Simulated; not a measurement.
# PRhO4: a trial structure relaxed, part 2 of 2

Aim: relax PRhO4 from this start, MgInCu4 type (F-43m, No. 216), and see where it ends.

DFT PBE, scalar-relativistic, plane waves, PAW. The steps go on from the part before.

## (4) Full relaxation


File input.yaml:

```yaml
crystal:
  lattice:
    - [0.0, 3.0910584755, 3.0910584755]
    - [3.0910584755, 0.0, 3.0910584755]
    - [3.0910584755, 3.0910584755, 0.0]
  atoms:
    - { symbol: P, position: [0.0, 0.0, 0.0] }
    - { symbol: Rh, position: [0.25, 0.25, 0.25], spin: 1.03 }
    - { symbol: O, position: [0.1251049689, 0.6249650104, 0.6249650104], spin: 0.33 }
    - { symbol: O, position: [0.6249650104, 0.6249650104, 0.6249650104], spin: 0.33 }
    - { symbol: O, position: [0.6249650104, 0.1251049689, 0.6249650104], spin: 0.33 }
    - { symbol: O, position: [0.6249650104, 0.6249650104, 0.1251049689], spin: 0.33 }
basis:
  ecutwfc: 420
kpoints:
  mp_grid: { grid: [10, 10, 10] }
hamiltonian:
  xc: pbe
scf:
  occupations: { method: gaussian, width: 0.1 }
output:
  forces: true
  stress: true
  eigenvalues: true
  populations: true
magnetization:
  spin_polarized: true
relax:
  adjacent_minimum: "off"
  f_tol: 0.01
  max_steps: 80
  cell: { stress_tol: 0.05 }
```

Launch:

```console
$ dft run input.yaml --threads 1 --pin off --max-ram 2560MiB --backend cpu --events-out ev --progress --plain --runs-dir out
```

Output, cut to the lines that bear on the results:

```text
Warning: RAYON_NUM_THREADS=1 ignored (pool sized by the plan → 1); use --threads N
[...]
Pseudopotentials: kind: paw
Pseudopotential: P, paw, valence charge 5, recommended cutoff 420 eV (normal), P.paw
Pseudopotential: Rh, paw, valence charge 17, recommended cutoff 420 eV (normal), Rh.paw
Pseudopotential: O, paw, valence charge 6, recommended cutoff 420 eV (normal), O.paw
Functional definition: PBE
[...]
Crystal: 6 atoms, lattice volume = 59.068 Å³
[...]
    - { symbol: O, position: [0.6250470576648506, 0.12485882700544815, 0.6250470576648506] }
    - { symbol: O, position: [0.6250470576648506, 0.6250470576648506, 0.12485882700544815] }
--- Löwdin populations: 6 sites ---
  site symbol       q [e]    m [muB]
     0      P      4.2338    -0.1042
     1     Rh     16.2242     0.9520
     2      O      6.3295     0.3818
     3      O      6.3295     0.3818
     4      O      6.3295     0.3818
     5      O      6.3295     0.3818
  spilling = 0.004868 (of n_electrons = 46.000000)
```

Run time: 66 s. Hardware: 1 thread of Arm Neoverse V2, shared host; peak memory 0.47 GiB.

Relaxation path:

```
step  energy from step 1 (eV/cell)  largest force component (eV/Å)  pressure (GPa)  volume (Å³)
   1                        0.0000                          0.0157            0.25        59.07
   2                        0.0003                          0.0091            0.02        59.15
   3                       -0.0001                          0.0091            0.03        59.15
```

Step 1 is the start. Step 3 repeats the geometry before it on a plane-wave basis chosen anew for that cell, so its energy need not be comparable with the rows above.

Lengths and angles in the start's conventional setting:

|  | before | after | change |
| --- | --- | --- | --- |
| a (Å) | 6.182 | 6.185 | 0.0 % |
| b (Å) | 6.182 | 6.185 | 0.0 % |
| c (Å) | 6.182 | 6.185 | 0.0 % |
| volume (Å³/atom) | 9.84 | 9.86 | +0.1 % |
| shortest distance (Å) | 2.185 | 2.186 | 0.0 % |
| space group (0.01 Å) | F-43m | F-43m | same |

The run keeps the 24 symmetry operations of the start, so it could not have lowered the symmetry.

By site:

```
atom  moment in the atom's sphere (μB)  Löwdin electrons
  P1                             -0.06              4.23
 Rh2                              0.94             16.22
  O3                              0.36              6.33
  O4                              0.36              6.33
  O5                              0.36              6.33
  O6                              0.36              6.33
```

The Löwdin counts miss 0.22 of the 46 electrons, which the atomic orbitals do not span, so they are no charges.

## (5) Results

The summary covers parts 1 to 2. Changes of volume or cell count from the first structure of part 1.

Formation energies count from the elements, computed with the same settings in runs not shown here.

```
                          quantity                                                                      value
               cell (conventional)  a = 6.185 Å, b = 6.185 Å, c = 6.185 Å, α = 90.00°, β = 90.00°, γ = 90.00°
                       space group                                                            F-43m (No. 216)
                            volume                                                               9.86 Å³/atom
                   gap on the mesh                                                               none (metal)
formation energy from the elements                                                             +1.402 eV/atom
                    largest moment                                                                    0.94 μB
```

**Reading.** The space group stayed F-43m, and from the first guess the volume went from 9.48 to 9.86 Å³/atom. The formation energy of +1.40 eV/atom is positive, so the elements lie lower than this structure; another structure of the compound can lie lower.
